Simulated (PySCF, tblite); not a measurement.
**C4H7BF3S−: geometry, infrared bands and NMR shifts**

Aim: predict the infrared bands and NMR shifts of C4H7BF3S− (`[BH3-]SC(=C)CC(F)(F)F`).

Programs: tblite 0.8.0 and PySCF 2.14.0, with density-fitted response routines of our own. Each step states its level of theory. These are calculated values for one molecule in the gas phase, unless marked as measured. Atoms are numbered from 0 throughout.

## Step 1: The molecule as given

16 atoms, charge -1, multiplicity 1; geometry from: force field or distance geometry start.

Bonds of the start (Å): B0–S1 1.89, S1–C2 1.78, C2–C3 1.36, C2–C4 1.51, C4–C5 1.52, C5–F6 1.39, C5–F7 1.38, C5–F8 1.38, B0–H9 1.19, B0–H10 1.18, B0–H11 1.20, C3–H12 1.08, C3–H13 1.08, C4–H14 1.10, C4–H15 1.11.

## Step 2: Optimising the geometry with GFN2-xTB

The job: settings as JSON, then the geometry in Å.

```
{"job": {"kind": "relax", "xc": "GFN2-xTB", "basis": "xTB"}, "charge": -1, "multiplicity": 1}
B      2.143000    -0.099900    -1.584500
S      1.870400     0.386900     0.224600
C      0.094000     0.480900     0.087400
C     -0.483100     1.659500    -0.253000
C     -0.752400    -0.750100     0.332600
C     -1.447300    -0.715400     1.688000
F     -0.502400    -0.567900     2.693100
F     -2.336300     0.338500     1.757400
F     -2.122200    -1.903400     1.886400
H      1.717700     0.765400    -2.289100
H      3.295300    -0.247200    -1.788800
H      1.561000    -1.119800    -1.818500
H      0.123800     2.533600    -0.406400
H     -1.554500     1.738100    -0.357600
H     -0.101800    -1.638100     0.285300
H     -1.512800    -0.852300    -0.468400
```

On the command line:

```bash
> OMP_NUM_THREADS=1 python probes_run.py task.json out
```

One launch serves the whole session: the jobs run in the order shown.

Output:

```text
step      E/eV     max force
  0    -844.71945    1.932
  1    -844.88818    1.292
  2    -845.00699    0.769
  3    -845.02650    0.284
  4    -845.03259    0.184
  5    -845.03649    0.196
  6    -845.03943    0.136
  7    -845.04144    0.108
  8    -845.04341    0.108
  9    -845.04541    0.137
 10    -845.04697    0.120
 11    -845.04788    0.077
 12    -845.04850    0.080
 13    -845.04912    0.066
 14    -845.04966    0.072
 15    -845.05002    0.043
 16    -845.05026    0.044
 17    -845.05052    0.054
 18    -845.05089    0.076
 19    -845.05138    0.081
 20    -845.05195    0.059
 21    -845.05259    0.060
 22    -845.05329    0.066
 23    -845.05400    0.074
 24    -845.05464    0.069
 25    -845.05524    0.082
 26    -845.05590    0.088
 27    -845.05667    0.089
 28    -845.05743    0.082
 29    -845.05804    0.060
 30    -845.05859    0.079
 31    -845.05935    0.102
 32    -845.06048    0.116
 33    -845.06176    0.094
 34    -845.06271    0.078
 35    -845.06340    0.074
 36    -845.06412    0.091
 37    -845.06508    0.112
 38    -845.06631    0.110
 39    -845.06769    0.103
 40    -845.06918    0.112
 41    -845.07097    0.142
 42    -845.07301    0.126
 43    -845.07328    0.267
 44    -845.07606    0.114
 45    -845.07718    0.069
 46    -845.07857    0.072
 47    -845.07983    0.082
 48    -845.08142    0.086
 49    -845.08241    0.063
 50    -845.08290    0.046
 51    -845.08322    0.049
 52    -845.08357    0.048
 53    -845.08397    0.050
 54    -845.08446    0.052
 55    -845.08507    0.069
 56    -845.08584    0.072
 57    -845.08669    0.078
 58    -845.08751    0.087
 59    -845.08834    0.085
 60    -845.08940    0.092
 61    -845.09082    0.098
 62    -845.09247    0.091
 63    -845.09408    0.101
 64    -845.09570    0.104
 65    -845.09757    0.118
 66    -845.09998    0.129
 67    -845.10259    0.156
 68    -845.10605    0.150
 69    -845.10946    0.246
 70    -845.11288    0.195
 71    -845.11649    0.213
 72    -845.12220    0.170
 73    -845.12655    0.125
 74    -845.12943    0.193
 75    -845.13193    0.150
 76    -845.13556    0.178
 77    -845.13972    0.156
 78    -845.14264    0.102
 79    -845.14500    0.107
 80    -845.14702    0.107
 81    -845.14901    0.118
 82    -845.15145    0.126
 83    -845.15392    0.131
 84    -845.15634    0.128
 85    -845.15896    0.135
 86    -845.16188    0.142
 87    -845.16276    0.150
 88    -845.16515    0.097
 89    -845.16636    0.083
 90    -845.16864    0.098
 91    -845.16999    0.097
 92    -845.17130    0.093
 93    -845.17231    0.105
 94    -845.17370    0.106
 95    -845.17554    0.137
 96    -845.17826    0.179
 97    -845.18117    0.151
 98    -845.18379    0.167
 99    -845.18577    0.135
100    -845.18719    0.106
101    -845.18806    0.087
102    -845.18878    0.070
103    -845.18953    0.087
104    -845.19007    0.057
105    -845.19055    0.059
106    -845.19083    0.035
107    -845.19104    0.033
108    -845.19123    0.039
109    -845.19141    0.043
110    -845.19162    0.039
111    -845.19186    0.030
112    -845.19208    0.032
113    -845.19227    0.026
114    -845.19243    0.024
115    -845.19256    0.023
116    -845.19269    0.022
117    -845.19279    0.020
118    -845.19285    0.021
119    -845.19293    0.022
120    -845.19302    0.025
121    -845.19311    0.022
122    -845.19319    0.022
123    -845.19326    0.022
124    -845.19332    0.022
125    -845.19340    0.018
126    -845.19347    0.014
127    -845.19351    0.011
128    -845.19353    0.008
```

Along the way: (not every step is listed)

```csv
step,energy from step 0 (eV),largest force (eV/Å)
0,0.0000,1.9322
1,-0.1687,1.2917
2,-0.2875,0.7694
3,-0.3071,0.2841
4,-0.3131,0.1840
5,-0.3170,0.1964
6,-0.3200,0.1362
7,-0.3220,0.1081
8,-0.3240,0.1078
19,-0.3319,0.0807
30,-0.3391,0.0787
41,-0.3515,0.1422
52,-0.3641,0.0475
63,-0.3746,0.1006
74,-0.4100,0.1929
85,-0.4395,0.1349
96,-0.4588,0.1794
107,-0.4716,0.0325
118,-0.4734,0.0209
123,-0.4738,0.0219
124,-0.4739,0.0220
125,-0.4739,0.0178
126,-0.4740,0.0140
127,-0.4741,0.0107
128,-0.4741,0.0081
```

Distances of close pairs at the start and the end, largest changes first:

```csv
bond,before (Å),after (Å),change (Å)
B0–S1,1.893,1.970,+0.077
C5–F6,1.387,1.339,-0.049
S1–C2,1.784,1.745,-0.039
C5–F7,1.381,1.353,-0.028
C5–F8,1.381,1.360,-0.021
C4–C5,1.524,1.506,-0.018
C2–C3,1.356,1.338,-0.018
B0–H10,1.180,1.197,+0.017
```

The final coordinates are the input of the step that follows.

## Step 3: Vibrational analysis with GFN2-xTB

The job: settings as JSON, then the geometry in Å.

```
{"job": {"kind": "ir", "xc": "GFN2-xTB", "basis": "xTB"}, "charge": -1, "multiplicity": 1}
B      2.129060    -0.685052    -1.400592
S      1.610098     1.085587    -0.710031
C     -0.008844     0.972343    -0.069281
C     -0.664618     2.053373     0.368306
C     -0.653273    -0.397247    -0.051754
C     -1.307815    -0.751666     1.257162
F     -0.563684    -0.505199     2.342520
F     -2.492549    -0.136553     1.476859
F     -1.610802    -2.075899     1.322551
H      1.332388    -0.994839    -2.248483
H      3.220705    -0.495702    -1.852858
H      2.159329    -1.457933    -0.474204
H     -0.191723     3.017833     0.345555
H     -1.666703     2.005727     0.760015
H      0.116728    -1.147942    -0.244421
H     -1.415895    -0.477887    -0.832755
```

Output:

```text
mode    cm-1     km/mol
  1     -22.8      4.23
  2      34.2      1.23
  3      68.2      3.16
  4     146.4      3.87
  5     206.3      4.63
  6     243.6      3.77
  7     282.9      1.42
  8     299.5      0.46
  9     334.0      1.12
 10     383.7      2.17
 11     449.1      8.20
 12     478.3      8.12
 13     482.2      9.80
 14     515.6      6.14
 15     590.3     41.04
 16     644.0      2.39
 17     728.2     11.72
 18     781.4     17.46
 19     817.0     11.71
 20     826.6     41.28
 21     842.3     36.18
 22     892.1     36.98
 23     952.4     23.62
 24    1002.5    174.11
 25    1028.4    225.43
 26    1108.1    526.61
 27    1144.4     61.32
 28    1186.5     39.84
 29    1199.0    194.47
 30    1254.1     31.68
 31    1268.1     79.40
 32    1295.6    128.08
 33    1403.1     23.68
 34    1428.1      8.34
 35    1625.6    115.72
 36    2274.3    382.00
 37    2320.5    254.43
 38    2407.8    279.85
 39    2951.0     17.78
 40    2984.9     21.75
 41    3095.6     33.26
 42    3143.0     50.07
```

The strongest bands and the atoms that carry them (share of the mass-weighted mode):

```csv
cm⁻¹,km/mol,atoms
1002,174.1,"C5 57 %, F8 11 %, H14 11 %"
1028,225.4,"C5 45 %, H15 18 %"
1108,526.6,"H9 29 %, H11 27 %, H10 22 %, B0 12 %"
1199,194.5,"C5 70 %, C4 11 %"
1296,128.1,"H14 41 %, C4 29 %, H15 13 %"
2274,382.0,"H11 74 %, H9 17 %"
2320,254.4,"H9 71 %, H11 15 %"
2408,279.9,H10 86 %
```

## Step 4: NMR shieldings: PBE0/pcSseg-1

Same as in step 3 but for these lines:

```diff
@@ -1,2 +1,2 @@
-{"job": {"kind": "ir", "xc": "GFN2-xTB", "basis": "xTB"}, "charge": -1, "multiplicity": 1}
+{"job": {"kind": "nmr", "xc": "PBE0", "basis": "pcSseg-1"}, "charge": -1, "multiplicity": 1}
 B      2.129060    -0.685052    -1.400592
```

Level: GIAO PBE0/pcSseg-1 NMR shielding, non-relativistic, gas phase.

Output:

```text
coarse grid: 14656 points
cycle   1  E = -878.2991109644  dE =  1.104e+00  |g| = 9.525e-01  |ddm| = 3.619e+00
cycle   2  E = -878.1797905181  dE =  1.193e-01  |g| = 1.348e+00  |ddm| = 1.611e+00
cycle   3  E = -878.4832567875  dE = -3.035e-01  |g| = 1.083e-01  |ddm| = 8.336e-01
cycle   4  E = -878.4858545217  dE = -2.598e-03  |g| = 4.390e-02  |ddm| = 1.575e-01
cycle   5  E = -878.4862570689  dE = -4.025e-04  |g| = 1.676e-02  |ddm| = 5.981e-02
cycle   6  E = -878.4863215971  dE = -6.453e-05  |g| = 4.074e-03  |ddm| = 1.864e-02
cycle   7  E = -878.4863253745  dE = -3.777e-06  |g| = 1.138e-03  |ddm| = 4.551e-03
final grid: 140208 points
cycle   8  E = -878.5621936597  dE = -5.150e-05  |g| = 1.003e-02  |ddm| = 3.193e-02
cycle   9  E = -878.5621705475  dE =  2.311e-05  |g| = 1.421e-02  |ddm| = 2.433e-02
cycle  10  E = -878.5622176515  dE = -4.710e-05  |g| = 1.035e-03  |ddm| = 1.556e-02
cycle  11  E = -878.5622179463  dE = -2.948e-07  |g| = 3.215e-04  |ddm| = 1.684e-03
cycle  12  E = -878.5622179755  dE = -2.919e-08  |g| = 1.023e-04  |ddm| = 5.030e-04
cycle  13  E = -878.5622179774  dE = -1.857e-09  |g| = 3.594e-05  |ddm| = 1.156e-04
cycle  14  E = -878.5622179777  dE = -3.081e-10  |g| = 9.167e-06  |ddm| = 4.365e-05
converged SCF energy = -878.5622179777

GIAO shielding tensors (ppm)
atom      isotropic    diamagn.    paramagn.     s11        s22        s33       span
  0 B      134.180     190.029     -55.849    124.575    127.717    150.247     25.672
  1 S      492.063    1056.876    -564.814    272.020    401.189    802.979    530.959
  2 C       24.168     258.311    -234.142    -94.829     19.124    148.210    243.039
  3 C       86.856     252.393    -165.538    -18.984    127.572    151.979    170.963
  4 C      146.921     250.555    -103.634    134.142    142.515    164.107     29.965
  5 C       48.005     243.339    -195.334     39.239     45.468     59.309     20.070
  6 F      258.183     475.317    -217.134    175.662    261.507    337.381    161.719
  7 F      249.103     474.093    -224.990    157.906    244.418    344.986    187.080
  8 F      243.840     472.943    -229.104    149.522    232.218    349.780    200.258
  9 H       30.073      30.323      -0.250     27.137     28.092     34.990      7.853
 10 H       30.334      30.783      -0.448     27.382     28.596     35.024      7.642
 11 H       29.930      30.345      -0.415     26.746     28.820     34.224      7.478
 12 H       26.903      31.647      -4.744     24.508     24.940     31.260      6.751
 13 H       26.903      32.032      -5.129     23.010     25.361     32.338      9.328
 14 H       26.817      30.451      -3.634     20.119     25.973     34.358     14.239
 15 H       29.119      30.404      -1.285     25.789     28.370     33.198      7.409
```

Wall time 43 s (1 thread of Arm Neoverse V2, shared host); peak memory 0.85 GiB.

Shifts follow as δ = σ(reference) − σ, with reference shieldings (ppm) from runs at the same level and on the same kind of geometry: ¹H TMS 31.72, ¹³C TMS 186.9, ¹⁹F CFCl3 170.9, ¹¹B BF3·OEt2 100.1, ³³S CS2 504. The references are single molecules in the gas phase. Atoms listed in one row are averaged.

```csv
atoms,environment,σ (ppm),δ (ppm)
C2,fully substituted alkene carbon,24.2,162.8
C5,CF3 carbon,48.0,138.9
C3,terminal =CH2 carbon,86.9,100.1
C4,allylic sp3 CH2,146.9,40.0
H12,hydrogen on a terminal =CH2 carbon,26.90,4.81
H13,hydrogen on a terminal =CH2 carbon,26.90,4.81
"H14, H15",hydrogen on an allylic sp3 CH2,27.97,3.75
"H9, H10, H11",hydrogen on a boron bonded to S,30.11,1.60
B0,"boron bonded to S, 3 H",134.2,-34.1
S1,"sulfur bonded to C, B",492,12
"F6, F7, F8",fluorine of a CF3 group,250.4,-79.4
```

Charges from the same density, by scheme (e):

```csv
atoms,Mulliken,IAO,Hirshfeld,ESP fit
B0,-0.20,-0.55,-0.18,-0.11
S1,-0.18,-0.04,-0.14,-0.37
C2,-0.44,-0.09,-0.02,0.25
C3,-0.11,-0.42,-0.20,-0.77
C4,-0.18,-0.31,-0.10,-0.12
C5,0.76,0.81,0.26,0.56
"F6, F7, F8",-0.29,-0.30,-0.11,-0.23
```

Mayer bond orders: B0–S1 0.80, S1–C2 1.16, C2–C3 1.81, C2–C4 0.99, C4–C5 1.04, C5–F6 1.02, C5–F7 0.96, C5–F8 0.96.

The fields below are evaluated on a grid from the run's orbitals.

Frontier orbitals at PBE0/pcSseg-1, with the share of their density that lies nearest to each atom:

```csv
orbital,energy (eV),lies on
HOMO,-1.30,S1 56 %; C3 19 %
LUMO,4.03,C2 32 %; C3 21 %; H15 11 %
```

ELF in a plane through or near 9 of the atoms.

Ten even steps from ' ' (0.00) to '@' (1.00):
```
                                                        
                                                        
                                                        
                                ......                  
                            ..==####**==..              
                            ..**##**%%**..              
              ..----    **==  ..####++    ..            
              --****....@@@@**====::==++##**::          
      ::====----++**--..@@@@****%%--##++**##::          
      %%@@@@@@  ##..--  ::++++++**::--%%%%++..          
    ..@@@@@@@@--..==**--..**@@%%..    ==++::            
      %%@@@@@@==++%%##++##--++==--::--..                
      --##**--..++##::::%%**--@@==%%@@@@%%              
              ..**%%%%##++::====****@@@@@@..            
              ::**%%@@%%--  --@@@@**----::              
                --**##**    **@@@@%%..                  
                    ....    ==@@@@**                    
                                ..                      
                                                        
                                                        
```
The map spans 12.6 Å across and 10.9 Å up, centred on the molecule. Atoms in the plane (x, y in Å): B0 (-2.6, 0.1), C2 (0.2, -1.0), C3 (1.2, -1.8), C5 (1.6, 1.1), F7 (2.8, 0.7), F8 (1.6, 2.5), H12 (1.0, -2.9), H13 (2.2, -1.6), H14 (-0.5, 1.1).

On the surface of density 0.002 e/bohr³ the electrostatic potential runs from -5.17 to -2.27 V.

## Step 5: Summary of results

| quantity | value |
| --- | --- |
| strongest single infrared mode (GFN2-xTB) | 1108 cm⁻¹, 527 km/mol |
| zero-point energy (GFN2-xTB) | 64.5 kcal/mol |
| ¹³C shifts against TMS (PBE0/pcSseg-1) | 162.8, 138.9, 100.1, 40.0 ppm |
| ¹H shifts against TMS (PBE0/pcSseg-1) | 4.81, 4.81, 3.75, 1.60 ppm |
| ¹¹B shifts against BF3·OEt2 (PBE0/pcSseg-1) | -34.1 ppm |
| ³³S shifts against CS2 (PBE0/pcSseg-1) | 12 ppm |
| ¹⁹F shifts against CFCl3 (PBE0/pcSseg-1) | -79.4 ppm |

In words: Over 128 steps the energy fell by 0.474 eV; of the bonded pairs, B0–S1 changed most, 1.893 to 1.970 Å. The lowest mode is imaginary (23i cm⁻¹), so the xTB geometry is not a minimum. The strongest single mode, at 1108 cm⁻¹, is spread over several atoms, H9, H11, H10, B0 among them. Unscaled tight-binding wavenumbers are off by several per cent, some by more. Its intensities can rank the bands wrongly. At PBE0/pcSseg-1: The widest tensor belongs to S1: span 531 ppm, with a paramagnetic part of -565 ppm.
